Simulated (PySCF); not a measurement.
# TMS (C4H12Si): NMR shifts at several levels of theory, part 2 of 2

PySCF 2.14.0. Atoms count from 0. The steps go on from the part before.

## (8) NMR shieldings: B3LYP/6-31G

Job settings and geometry (Å):

```
{"job": {"kind": "nmr", "xc": "B3LYP", "basis": "6-31G", "pop": false}, "charge": 0, "multiplicity": 1}
C     -0.406572    -1.213421    -1.419378
Si    -0.001168    -0.000673    -0.001754
C      0.008130     1.785545    -0.675355
C     -1.319794    -0.154927     1.370252
C      1.716091    -0.415535     0.721562
H     -1.379676    -1.003559    -1.853159
H     -0.418731    -2.241638    -1.070248
H      0.327027    -1.147965    -2.217335
H      0.242457     2.501867     0.106393
H     -0.958122     2.057909    -1.089187
H      0.746490     1.907664    -1.462097
H     -2.312057     0.075313     0.994143
H     -1.350945    -1.160472     1.779082
H     -1.116988     0.525824     2.191677
H      1.746276    -1.426357     1.117085
H      2.493128    -0.336762    -0.032799
H      1.977455     0.259220     1.531210
```

With the program's defaults for keys left out, this is: GIAO B3LYP/6-31G NMR shielding, non-relativistic, gas phase.

Standard output:

```text
coarse grid: 13408 points
cycle   1  E = -449.0670296687  dE =  7.021e-02  |g| = 6.517e-01  |ddm| = 3.316e+00
cycle   2  E = -449.0299279037  dE =  3.710e-02  |g| = 7.344e-01  |ddm| = 1.263e+00
cycle   3  E = -449.1797544650  dE = -1.498e-01  |g| = 9.794e-03  |ddm| = 6.837e-01
cycle   4  E = -449.1797822474  dE = -2.778e-05  |g| = 3.421e-03  |ddm| = 2.116e-02
cycle   5  E = -449.1797868414  dE = -4.594e-06  |g| = 2.131e-04  |ddm| = 6.745e-03
final grid: 121224 points
cycle   6  E = -449.1282955682  dE = -7.357e-06  |g| = 6.218e-03  |ddm| = 1.552e-02
cycle   7  E = -449.1282920316  dE =  3.537e-06  |g| = 7.268e-03  |ddm| = 1.284e-02
cycle   8  E = -449.1283061394  dE = -1.411e-05  |g| = 1.701e-04  |ddm| = 6.475e-03
cycle   9  E = -449.1283061504  dE = -1.105e-08  |g| = 2.974e-05  |ddm| = 3.535e-04
cycle  10  E = -449.1283061508  dE = -3.198e-10  |g| = 5.202e-06  |ddm| = 5.798e-05
converged SCF energy = -449.1283061508

GIAO shielding tensors (ppm)
atom      isotropic    diamagn.    paramagn.     s11        s22        s33       span
  0 C      196.892     251.462     -54.570    194.059    194.134    202.482      8.423
  1 Si     435.682     879.338    -443.656    435.430    435.664    435.951      0.521
  2 C      196.857     251.469     -54.612    194.003    194.085    202.482      8.479
  3 C      196.858     251.447     -54.589    194.025    194.060    202.488      8.463
  4 C      196.854     251.454     -54.600    193.987    194.089    202.487      8.500
  5 H       33.152      31.453       1.700     28.593     30.589     40.274     11.681
  6 H       33.150      31.449       1.701     28.590     30.582     40.278     11.688
  7 H       33.154      31.456       1.697     28.597     30.593     40.271     11.674
  8 H       33.155      31.466       1.689     28.597     30.594     40.275     11.678
  9 H       33.154      31.462       1.692     28.601     30.586     40.275     11.674
 10 H       33.156      31.465       1.691     28.600     30.591     40.277     11.677
 11 H       33.157      31.459       1.698     28.599     30.586     40.284     11.685
 12 H       33.152      31.456       1.696     28.596     30.582     40.278     11.681
 13 H       33.152      31.463       1.689     28.598     30.594     40.263     11.665
 14 H       33.154      31.462       1.692     28.602     30.583     40.277     11.675
 15 H       33.156      31.461       1.694     28.597     30.588     40.281     11.684
 16 H       33.156      31.468       1.688     28.600     30.597     40.272     11.673
```

Wall time 4.6 s (1 thread, shared host).

In short: δ C0 0.0, Si1 0.0, H5 0.00 ppm (means over like atoms).

## (9) Nuclear shieldings: mPW1PW91/6-31G

Same as in step 8 but for these lines:

```diff
@@ -1,2 +1,2 @@
-{"job": {"kind": "nmr", "xc": "B3LYP", "basis": "6-31G", "pop": false}, "charge": 0, "multiplicity": 1}
+{"job": {"kind": "nmr", "xc": "mPW1PW91", "basis": "6-31G", "pop": false}, "charge": 0, "multiplicity": 1}
 C     -0.406572    -1.213421    -1.419378
```

With the program's defaults for keys left out, this is: GIAO mPW1PW91/6-31G NMR shielding, non-relativistic, gas phase.

Standard output:

```text
coarse grid: 13408 points
cycle   1  E = -449.0491401601  dE =  6.295e-02  |g| = 5.699e-01  |ddm| = 3.287e+00
cycle   2  E = -449.0407547995  dE =  8.385e-03  |g| = 5.863e-01  |ddm| = 1.016e+00
cycle   3  E = -449.1346841470  dE = -9.393e-02  |g| = 8.639e-03  |ddm| = 5.210e-01
cycle   4  E = -449.1347067909  dE = -2.264e-05  |g| = 1.826e-03  |ddm| = 1.575e-02
cycle   5  E = -449.1347079967  dE = -1.206e-06  |g| = 3.671e-04  |ddm| = 4.023e-03
final grid: 121224 points
cycle   6  E = -449.0815359287  dE = -9.198e-06  |g| = 6.547e-03  |ddm| = 1.562e-02
cycle   7  E = -449.0815343857  dE =  1.543e-06  |g| = 7.063e-03  |ddm| = 1.197e-02
cycle   8  E = -449.0815475681  dE = -1.318e-05  |g| = 7.354e-05  |ddm| = 5.912e-03
cycle   9  E = -449.0815475697  dE = -1.557e-09  |g| = 3.455e-05  |ddm| = 1.680e-04
cycle  10  E = -449.0815475701  dE = -4.434e-10  |g| = 4.416e-06  |ddm| = 6.704e-05
converged SCF energy = -449.0815475701

GIAO shielding tensors (ppm)
atom      isotropic    diamagn.    paramagn.     s11        s22        s33       span
  0 C      201.320     252.822     -51.503    198.772    198.842    206.345      7.573
  1 Si     441.543     879.450    -437.907    441.284    441.528    441.819      0.535
  2 C      201.284     252.829     -51.545    198.714    198.797    206.342      7.628
  3 C      201.285     252.807     -51.522    198.735    198.772    206.348      7.613
  4 C      201.283     252.815     -51.532    198.700    198.801    206.349      7.648
  5 H       33.104      31.429       1.675     28.312     30.459     40.543     12.231
  6 H       33.102      31.425       1.677     28.307     30.451     40.547     12.239
  7 H       33.106      31.433       1.673     28.315     30.463     40.539     12.225
  8 H       33.107      31.443       1.664     28.315     30.464     40.543     12.229
  9 H       33.106      31.438       1.668     28.319     30.455     40.544     12.224
 10 H       33.108      31.441       1.667     28.318     30.461     40.545     12.228
 11 H       33.109      31.435       1.673     28.317     30.456     40.553     12.236
 12 H       33.104      31.432       1.672     28.314     30.452     40.546     12.232
 13 H       33.104      31.440       1.665     28.316     30.465     40.532     12.216
 14 H       33.106      31.439       1.667     28.320     30.453     40.546     12.226
 15 H       33.108      31.438       1.670     28.315     30.458     40.550     12.234
 16 H       33.108      31.445       1.663     28.318     30.467     40.541     12.223
```

It took 4.4 s on 1 thread, shared host.

This run: δ C0 0.0, Si1 0.0, H5 0.00 ppm (means over like atoms).

## (10) Shielding tensors: WP04/6-31G

Same as in step 9 but for these lines:

```diff
@@ -1,2 +1,2 @@
-{"job": {"kind": "nmr", "xc": "mPW1PW91", "basis": "6-31G", "pop": false}, "charge": 0, "multiplicity": 1}
+{"job": {"kind": "nmr", "xc": "WP04", "basis": "6-31G", "pop": false}, "charge": 0, "multiplicity": 1}
 C     -0.406572    -1.213421    -1.419378
```

Method: GIAO WP04/6-31G NMR shielding, non-relativistic, gas phase.

Standard output:

```text
coarse grid: 13408 points
cycle   1  E = -456.6447156284  dE =  3.092e-02  |g| = 8.688e-01  |ddm| = 3.418e+00
cycle   2  E = -456.5564801417  dE =  8.824e-02  |g| = 1.004e+00  |ddm| = 1.681e+00
cycle   3  E = -456.8459674041  dE = -2.895e-01  |g| = 1.468e-02  |ddm| = 9.506e-01
cycle   4  E = -456.8460344661  dE = -6.706e-05  |g| = 2.872e-03  |ddm| = 2.518e-02
cycle   5  E = -456.8460378483  dE = -3.382e-06  |g| = 3.980e-04  |ddm| = 6.078e-03
final grid: 121224 points
cycle   6  E = -456.7766131283  dE = -1.375e-05  |g| = 9.101e-03  |ddm| = 2.215e-02
cycle   7  E = -456.7766028643  dE =  1.026e-05  |g| = 1.108e-02  |ddm| = 1.878e-02
cycle   8  E = -456.7766360304  dE = -3.317e-05  |g| = 2.643e-04  |ddm| = 9.672e-03
cycle   9  E = -456.7766360576  dE = -2.715e-08  |g| = 4.853e-05  |ddm| = 5.647e-04
cycle  10  E = -456.7766360584  dE = -8.584e-10  |g| = 9.205e-06  |ddm| = 8.978e-05
converged SCF energy = -456.7766360584

GIAO shielding tensors (ppm)
atom      isotropic    diamagn.    paramagn.     s11        s22        s33       span
  0 C      191.272     253.124     -61.853    188.590    188.654    196.571      7.981
  1 Si     424.004     879.542    -455.538    423.745    423.999    424.269      0.523
  2 C      191.250     253.133     -61.882    188.552    188.622    196.577      8.026
  3 C      191.247     253.112     -61.865    188.567    188.593    196.582      8.014
  4 C      191.247     253.118     -61.871    188.535    188.625    196.581      8.046
  5 H       33.292      31.848       1.444     28.881     30.850     40.144     11.263
  6 H       33.290      31.845       1.445     28.878     30.844     40.147     11.269
  7 H       33.293      31.853       1.441     28.884     30.854     40.141     11.257
  8 H       33.295      31.864       1.431     28.884     30.855     40.145     11.261
  9 H       33.294      31.858       1.436     28.889     30.847     40.146     11.257
 10 H       33.296      31.861       1.435     28.887     30.853     40.147     11.260
 11 H       33.296      31.855       1.441     28.887     30.848     40.154     11.266
 12 H       33.292      31.853       1.440     28.885     30.844     40.148     11.263
 13 H       33.291      31.861       1.431     28.885     30.855     40.134     11.250
 14 H       33.294      31.859       1.435     28.890     30.845     40.147     11.257
 15 H       33.296      31.858       1.437     28.886     30.850     40.151     11.266
 16 H       33.296      31.866       1.430     28.887     30.858     40.143     11.256
```

It took 4.4 s on 1 thread, shared host.

Key values: δ C0 0.0, Si1 0.0, H5 0.00 ppm (means over like atoms).

## (11) NMR shieldings: B97-2/6-31G

Same as in step 10 but for these lines:

```diff
@@ -1,2 +1,2 @@
-{"job": {"kind": "nmr", "xc": "WP04", "basis": "6-31G", "pop": false}, "charge": 0, "multiplicity": 1}
+{"job": {"kind": "nmr", "xc": "B97-2", "basis": "6-31G", "pop": false}, "charge": 0, "multiplicity": 1}
 C     -0.406572    -1.213421    -1.419378
```

Method: GIAO B97-2/6-31G NMR shielding, non-relativistic, gas phase.

Standard output:

```text
coarse grid: 13408 points
cycle   1  E = -449.0294591842  dE =  3.883e-02  |g| = 5.773e-01  |ddm| = 3.298e+00
cycle   2  E = -449.0154025594  dE =  1.406e-02  |g| = 6.105e-01  |ddm| = 1.066e+00
cycle   3  E = -449.1181554104  dE = -1.028e-01  |g| = 8.194e-03  |ddm| = 5.547e-01
cycle   4  E = -449.1181749336  dE = -1.952e-05  |g| = 2.914e-03  |ddm| = 1.774e-02
cycle   5  E = -449.1181782338  dE = -3.300e-06  |g| = 1.986e-04  |ddm| = 5.713e-03
final grid: 121224 points
cycle   6  E = -449.0631365753  dE = -1.514e-05  |g| = 2.697e-03  |ddm| = 1.398e-02
cycle   7  E = -449.0631363086  dE =  2.667e-07  |g| = 2.965e-03  |ddm| = 5.126e-03
cycle   8  E = -449.0631386542  dE = -2.346e-06  |g| = 5.351e-05  |ddm| = 2.487e-03
cycle   9  E = -449.0631386551  dE = -8.929e-10  |g| = 3.204e-05  |ddm| = 1.697e-04
cycle  10  E = -449.0631386555  dE = -3.831e-10  |g| = 4.743e-06  |ddm| = 5.744e-05
converged SCF energy = -449.0631386555

GIAO shielding tensors (ppm)
atom      isotropic    diamagn.    paramagn.     s11        s22        s33       span
  0 C      200.822     253.016     -52.194    198.287    198.357    205.823      7.536
  1 Si     439.949     879.311    -439.362    439.692    439.935    440.221      0.529
  2 C      200.788     253.023     -52.235    198.231    198.313    205.822      7.591
  3 C      200.789     253.002     -52.213    198.252    198.288    205.827      7.575
  4 C      200.787     253.010     -52.223    198.217    198.316    205.827      7.610
  5 H       33.182      31.566       1.617     28.451     30.567     40.529     12.079
  6 H       33.180      31.561       1.618     28.447     30.559     40.533     12.086
  7 H       33.184      31.569       1.614     28.454     30.571     40.526     12.072
  8 H       33.185      31.579       1.605     28.454     30.572     40.530     12.076
  9 H       33.184      31.575       1.609     28.458     30.563     40.530     12.072
 10 H       33.186      31.577       1.608     28.457     30.569     40.532     12.075
 11 H       33.187      31.572       1.615     28.456     30.564     40.540     12.083
 12 H       33.182      31.569       1.613     28.453     30.560     40.533     12.079
 13 H       33.182      31.576       1.606     28.455     30.572     40.518     12.063
 14 H       33.184      31.575       1.609     28.459     30.561     40.532     12.073
 15 H       33.186      31.575       1.611     28.455     30.566     40.536     12.082
 16 H       33.186      31.582       1.604     28.457     30.575     40.527     12.070
```

Wall time 4.3 s (1 thread, shared host).

In short: δ C0 0.0, Si1 0.0, H5 0.00 ppm (means over like atoms).

## (12) NMR shieldings: BHandHLYP/6-31G

Same as in step 11 but for these lines:

```diff
@@ -1,2 +1,2 @@
-{"job": {"kind": "nmr", "xc": "B97-2", "basis": "6-31G", "pop": false}, "charge": 0, "multiplicity": 1}
+{"job": {"kind": "nmr", "xc": "BHandHLYP", "basis": "6-31G", "pop": false}, "charge": 0, "multiplicity": 1}
 C     -0.406572    -1.213421    -1.419378
```

With the program's defaults for keys left out, this is: GIAO BHandHLYP/6-31G NMR shielding, non-relativistic, gas phase.

Standard output:

```text
coarse grid: 13408 points
cycle   1  E = -448.9672347611  dE =  1.656e-01  |g| = 4.177e-01  |ddm| = 3.234e+00
cycle   2  E = -448.9892986347  dE = -2.206e-02  |g| = 3.050e-01  |ddm| = 6.296e-01
cycle   3  E = -449.0141937182  dE = -2.490e-02  |g| = 1.715e-02  |ddm| = 2.673e-01
cycle   4  E = -449.0142922739  dE = -9.856e-05  |g| = 1.020e-03  |ddm| = 2.815e-02
cycle   5  E = -449.0142926720  dE = -3.982e-07  |g| = 3.227e-04  |ddm| = 2.777e-03
final grid: 121224 points
cycle   6  E = -448.9822050481  dE = -5.238e-06  |g| = 2.829e-03  |ddm| = 9.338e-03
cycle   7  E = -448.9822059434  dE = -8.953e-07  |g| = 2.306e-03  |ddm| = 5.191e-03
cycle   8  E = -448.9822073383  dE = -1.395e-06  |g| = 6.519e-05  |ddm| = 1.941e-03
cycle   9  E = -448.9822073400  dE = -1.754e-09  |g| = 2.452e-05  |ddm| = 1.659e-04
cycle  10  E = -448.9822073403  dE = -2.317e-10  |g| = 1.520e-06  |ddm| = 5.334e-05
converged SCF energy = -448.9822073403

GIAO shielding tensors (ppm)
atom      isotropic    diamagn.    paramagn.     s11        s22        s33       span
  0 C      201.676     252.620     -50.944    199.048    199.121    206.860      7.812
  1 Si     456.006     878.142    -422.136    455.759    455.988    456.270      0.512
  2 C      201.639     252.627     -50.988    198.989    199.073    206.856      7.866
  3 C      201.640     252.605     -50.965    199.010    199.048    206.861      7.851
  4 C      201.638     252.613     -50.976    198.976    199.076    206.861      7.886
  5 H       33.306      31.622       1.684     28.583     30.660     40.676     12.093
  6 H       33.304      31.618       1.686     28.579     30.652     40.680     12.101
  7 H       33.308      31.626       1.682     28.586     30.664     40.672     12.086
  8 H       33.309      31.636       1.673     28.586     30.665     40.676     12.090
  9 H       33.308      31.632       1.677     28.591     30.657     40.677     12.086
 10 H       33.310      31.634       1.676     28.590     30.663     40.678     12.089
 11 H       33.311      31.629       1.682     28.589     30.657     40.686     12.098
 12 H       33.306      31.625       1.681     28.586     30.653     40.679     12.093
 13 H       33.306      31.633       1.673     28.588     30.666     40.665     12.077
 14 H       33.308      31.632       1.676     28.592     30.654     40.678     12.087
 15 H       33.310      31.631       1.679     28.587     30.659     40.683     12.096
 16 H       33.310      31.639       1.672     28.589     30.668     40.673     12.084
```

Run time: 4.2 s. Hardware: 1 thread, shared host.

Key values: δ C0 0.0, Si1 0.0, H5 0.00 ppm (means over like atoms).

## (13) Shielding tensors: CAM-B3LYP/6-31G

Same as in step 12 but for these lines:

```diff
@@ -1,2 +1,2 @@
-{"job": {"kind": "nmr", "xc": "BHandHLYP", "basis": "6-31G", "pop": false}, "charge": 0, "multiplicity": 1}
+{"job": {"kind": "nmr", "xc": "CAM-B3LYP", "basis": "6-31G", "pop": false}, "charge": 0, "multiplicity": 1}
 C     -0.406572    -1.213421    -1.419378
```

Method: GIAO CAM-B3LYP/6-31G NMR shielding, non-relativistic, gas phase.

Standard output:

```text
coarse grid: 13408 points
cycle   1  E = -448.9926600618  dE =  1.713e-01  |g| = 4.528e-01  |ddm| = 3.262e+00
cycle   2  E = -449.0114676436  dE = -1.881e-02  |g| = 3.668e-01  |ddm| = 6.850e-01
cycle   3  E = -449.0468364903  dE = -3.537e-02  |g| = 1.249e-02  |ddm| = 3.003e-01
cycle   4  E = -449.0469042306  dE = -6.774e-05  |g| = 1.545e-03  |ddm| = 2.902e-02
cycle   5  E = -449.0469051394  dE = -9.087e-07  |g| = 4.414e-04  |ddm| = 3.871e-03
final grid: 121224 points
cycle   6  E = -448.9968576844  dE = -6.846e-06  |g| = 3.855e-03  |ddm| = 1.045e-02
cycle   7  E = -448.9968589228  dE = -1.238e-06  |g| = 3.349e-03  |ddm| = 6.743e-03
cycle   8  E = -448.9968618089  dE = -2.886e-06  |g| = 9.258e-05  |ddm| = 2.662e-03
cycle   9  E = -448.9968618122  dE = -3.388e-09  |g| = 3.154e-05  |ddm| = 2.243e-04
cycle  10  E = -448.9968618126  dE = -3.996e-10  |g| = 2.120e-06  |ddm| = 7.368e-05
converged SCF energy = -448.9968618126

GIAO shielding tensors (ppm)
atom      isotropic    diamagn.    paramagn.     s11        s22        s33       span
  0 C      200.313     251.764     -51.451    197.613    197.684    205.643      8.030
  1 Si     445.957     879.133    -433.176    445.709    445.939    446.223      0.514
  2 C      200.274     251.770     -51.496    197.552    197.634    205.637      8.085
  3 C      200.275     251.748     -51.473    197.573    197.610    205.643      8.071
  4 C      200.272     251.757     -51.484    197.538    197.636    205.643      8.106
  5 H       33.128      31.401       1.727     28.432     30.500     40.452     12.020
  6 H       33.125      31.397       1.729     28.428     30.492     40.455     12.027
  7 H       33.129      31.405       1.724     28.435     30.504     40.448     12.012
  8 H       33.131      31.415       1.716     28.435     30.505     40.452     12.017
  9 H       33.130      31.410       1.719     28.440     30.496     40.452     12.012
 10 H       33.132      31.413       1.718     28.439     30.502     40.454     12.015
 11 H       33.132      31.407       1.725     28.438     30.497     40.462     12.024
 12 H       33.128      31.404       1.724     28.435     30.493     40.455     12.020
 13 H       33.128      31.412       1.716     28.437     30.505     40.440     12.004
 14 H       33.129      31.411       1.719     28.441     30.494     40.454     12.013
 15 H       33.131      31.410       1.721     28.436     30.499     40.459     12.023
 16 H       33.132      31.417       1.714     28.438     30.507     40.449     12.011
```

Wall time 5.7 s (1 thread, shared host).

In short: δ C0 0.0, Si1 0.0, H5 0.00 ppm (means over like atoms).

## (14) Side by side: NMR shifts

Isotropic shieldings (ppm), means over like atoms, with basis size and wall time:

```csv
run,C0,H5,Si1,functions,time
BLYP/6-31G,192.8,33.08,420.7,73,7.5 s
BP86/6-31G,197.0,32.98,424.4,73,7.3 s
OPBE/6-31G,201.5,33.02,425.9,73,6.8 s
KT2/6-31G,199.4,33.04,429.6,73,6.7 s
KT3/6-31G,198.0,33.21,426.6,73,7.6 s
B97-D/6-31G,196.2,33.16,426.8,73,7.1 s
B3LYP/6-31G,196.9,33.15,435.7,73,4.6 s
mPW1PW91/6-31G,201.3,33.11,441.5,73,4.4 s
WP04/6-31G,191.3,33.29,424.0,73,4.4 s
B97-2/6-31G,200.8,33.18,439.9,73,4.3 s
BHandHLYP/6-31G,201.6,33.31,456.0,73,4.2 s
CAM-B3LYP/6-31G,200.3,33.13,446.0,73,5.7 s
```

## (15) Outcome

This closing draws on all 2 parts.

| quantity | value |
| --- | --- |
| shieldings of C, H, Si (BLYP/6-31G, a mean where the table joins atoms) | C0 192.8, H5 33.1, Si1 420.7 ppm |
| range of the shielding of Si1 | 420.7 to 456.0 ppm |

What this shows: Single values in the summary come from the first run of each kind that ended normally (BLYP/6-31G), which need not be the best level. Across the 12 runs the shielding of Si1 moves most, between 420.7 (BLYP/6-31G) and 456.0 ppm (BHandHLYP/6-31G).
